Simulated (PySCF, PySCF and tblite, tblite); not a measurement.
# C5H6O4: a path driven as rotation about a bond, and NMR exchange, part 2 of 2

PySCF and tblite. Atoms count from 0. Earlier steps stand in the parts before.

## Step 9: Shieldings, end: PBE0/pcSseg-1

Job settings and geometry (Å):

```
{"job": {"kind": "nmr", "xc": "PBE0", "basis": "pcSseg-1", "pop": false}, "charge": 0, "multiplicity": 1}
C      2.857933    -0.175752    -0.205001
C      1.430894     0.081313     0.162202
O      0.966126     0.073555     1.263070
O      0.713194     0.370577    -0.963545
C     -0.646911     0.593019    -1.011909
O     -1.067993     1.297047    -1.875762
C     -1.482175    -0.132301     0.009656
C     -2.932261    -0.211406    -0.405686
O     -3.638348    -1.151582    -0.193047
H      3.258556     0.692375    -0.723336
H      2.908555    -1.021691    -0.886888
H      3.436960    -0.379393     0.690318
H     -1.431211     0.433489     0.947821
H     -1.086931    -1.129169     0.218901
H     -3.290753     0.692556    -0.927166
```

Standard output:

```text
coarse grid: 13496 points
cycle   1  E = -493.9955265571  dE =  1.792e+00  |g| = 1.372e+00  |ddm| = 3.507e+00
cycle   2  E = -492.8056401092  dE =  1.190e+00  |g| = 2.868e+00  |ddm| = 3.082e+00
cycle   3  E = -494.3318435232  dE = -1.526e+00  |g| = 3.480e-01  |ddm| = 2.379e+00
cycle   4  E = -494.3513587696  dE = -1.952e-02  |g| = 1.445e-01  |ddm| = 2.863e-01
cycle   5  E = -494.3544188649  dE = -3.060e-03  |g| = 4.772e-02  |ddm| = 9.127e-02
cycle   6  E = -494.3548409314  dE = -4.221e-04  |g| = 1.588e-02  |ddm| = 3.900e-02
cycle   7  E = -494.3548833411  dE = -4.241e-05  |g| = 5.006e-03  |ddm| = 1.120e-02
cycle   8  E = -494.3548879711  dE = -4.630e-06  |g| = 9.859e-04  |ddm| = 3.887e-03
final grid: 133104 points
cycle   9  E = -494.4508931607  dE = -5.090e-06  |g| = 1.814e-02  |ddm| = 2.754e-02
cycle  10  E = -494.4507522205  dE =  1.409e-04  |g| = 3.319e-02  |ddm| = 3.078e-02
cycle  11  E = -494.4509497672  dE = -1.975e-04  |g| = 3.548e-03  |ddm| = 2.135e-02
cycle  12  E = -494.4509520312  dE = -2.264e-06  |g| = 3.512e-04  |ddm| = 2.286e-03
cycle  13  E = -494.4509520475  dE = -1.631e-08  |g| = 1.838e-04  |ddm| = 3.125e-04
cycle  14  E = -494.4509520532  dE = -5.697e-09  |g| = 7.789e-05  |ddm| = 1.581e-04
cycle  15  E = -494.4509520542  dE = -1.043e-09  |g| = 1.461e-05  |ddm| = 5.362e-05
cycle  16  E = -494.4509520543  dE = -4.638e-11  |g| = 2.031e-06  |ddm| = 1.226e-05
converged SCF energy = -494.4509520543

GIAO shielding tensors (ppm)
atom      isotropic    diamagn.    paramagn.     s11        s22        s33       span
  0 C      163.077     249.326     -86.248    141.554    154.405    193.274     51.719
  1 C       12.768     251.805    -239.037   -105.720     67.376     76.648    182.368
  2 O     -138.230     405.860    -544.090   -441.926   -249.053    276.289    718.214
  3 O        2.762     407.387    -404.626   -135.253     29.274    114.263    249.516
  4 C       15.680     249.957    -234.278   -104.425     68.774     82.691    187.116
  5 O     -157.013     398.660    -555.673   -521.336   -246.308    296.607    817.943
  6 C      132.323     256.457    -124.133    116.661    120.463    159.846     43.185
  7 C      -14.937     244.335    -259.272   -102.095    -38.341     95.626    197.721
  8 O     -384.297     394.427    -778.724  -1060.716   -462.684    370.510   1431.226
  9 H       29.226      27.706       1.519     25.549     28.137     33.991      8.442
 10 H       29.297      28.659       0.638     26.016     28.134     33.740      7.724
 11 H       29.724      27.534       2.190     25.820     28.048     35.303      9.483
 12 H       27.565      31.871      -4.306     25.037     27.773     29.885      4.848
 13 H       28.485      34.300      -5.815     25.148     29.366     30.941      5.793
 14 H       21.296      26.168      -4.872     18.957     20.459     24.472      5.516
```

Run time: 25 s. Hardware: 1 thread of Arm Neoverse V1, shared host; peak memory 0.84 GiB.

Key values: HOMO -7.70 eV, LUMO -1.33 eV; dipole 3.59 D.

## Step 10: Barriers, rates and exchange

Job settings and geometry (Å):

```
{"job": {"smiles": "CC(=O)OC(=O)CC=O", "charge": 0, "mult": 1, "motion": "rotation", "what": "ester", "atoms": [4, 3], "drives": [{"terms": [["t", [5, 4, 3, 1], 0.5], ["t", [6, 4, 3, 1], 0.5]], "by": 180, "n": 12}], "study": "path", "level": {"kind": "nmr", "xc": "PBE0", "basis": "pcSseg-1"}, "fields": [360, 600, 800], "first": 2, "seed": 846, "kind": "path"}, "charge": 0, "multiplicity": 1}
C      2.741787    -0.425332    -0.283572
C      1.658754     0.593124    -0.463663
O      1.759960     1.676805    -0.936290
O      0.465154     0.053343    -0.000822
C     -0.698614     0.756876     0.063457
O     -0.819897     1.926339    -0.114092
C     -1.834806    -0.198599     0.382811
C     -2.589218    -0.448326    -0.906013
O     -2.663962    -1.508410    -1.449873
H      3.677209    -0.034932    -0.671796
H      2.468998    -1.338687    -0.807233
H      2.845211    -0.662011     0.773036
H     -2.506781     0.290925     1.088263
H     -1.447478    -1.135530     0.780430
H     -3.060731     0.462404    -1.314825
```

Standard output:

```text
stationary points (kcal/mol above the start)
  n  kind          group   xTB      DFT    lowest mode
  0  minimum      C1       0.00     0.00      11.7
  1  saddle       C1       3.19    -0.17     -63.6
  2  minimum      C1       0.95    -1.63      31.6

GFN2-xTB energies: T/K, barrier G, reaction G (kcal/mol), k forward, k back (1/s)
 150.00     3.04     0.83   1.17e+08   1.91e+09
 200.00     3.21     0.92    1.3e+09   1.32e+10
 250.00     3.39     1.01   5.63e+09   4.33e+10
 298.15     3.58     1.10   1.48e+10   9.42e+10
 350.00     3.79     1.19   3.14e+10   1.73e+11
 400.00     4.00     1.27   5.45e+10    2.7e+11
 500.00     4.44     1.44    1.2e+11   5.11e+11

PBE0/pcSseg-1 + D3(BJ) energies: T/K, barrier G, reaction G (kcal/mol), k forward, k back (1/s)
 150.00    -0.32    -1.74   9.03e+12    2.6e+10
 200.00    -0.15    -1.65   6.02e+12    9.4e+10
 250.00     0.04    -1.56   4.84e+12   2.08e+11
 298.15     0.22    -1.48   4.26e+12   3.51e+11
 350.00     0.43    -1.39   3.91e+12   5.31e+11
 400.00     0.64    -1.30   3.72e+12    7.2e+11
 500.00     1.08    -1.14   3.51e+12   1.12e+12
```

Barriers by level (kcal/mol; entropies in cal/(mol K)). Zero-point and thermal terms come from xTB in every row. ΔG‡ leaves symmetry out; the rate counts one path; effective ΔG‡, where given, is the barrier that would give that rate by Eyring's equation alone:

```csv
level,ΔE‡,with zero-point,ΔH‡,ΔS‡,ΔG‡ (298 K),ΔE of reaction,k at 298 K (1/s),effective ΔG‡
GFN2-xTB,3.19,2.69,2.21,-4.6,3.58,0.95,1.5e+10,3.58
PBE0/pcSseg-1 + D3(BJ),-0.17,-0.67,-1.15,-4.6,0.22,-1.63,–,–
```

Where the barrier is not positive, the rates in the log have no meaning.

## Step 11: Results

The summary covers parts 1 to 2.

```
                              quantity                                                      value
                    barrier (GFN2-xTB)                                           ΔE‡ 3.2 kcal/mol
xTB's saddle at PBE0/pcSseg-1 + D3(BJ)  -0.2 kcal/mol from the start, -0.7 with zero-point energy
```

What this shows: On the xTB geometries PBE0/pcSseg-1 + D3(BJ) finds no proper saddle: the saddle lies below the start, so these points are not stationary on its surface, or the level is too crude. No rate or coalescence follows from it. It was not proven that each saddle links the two ends.
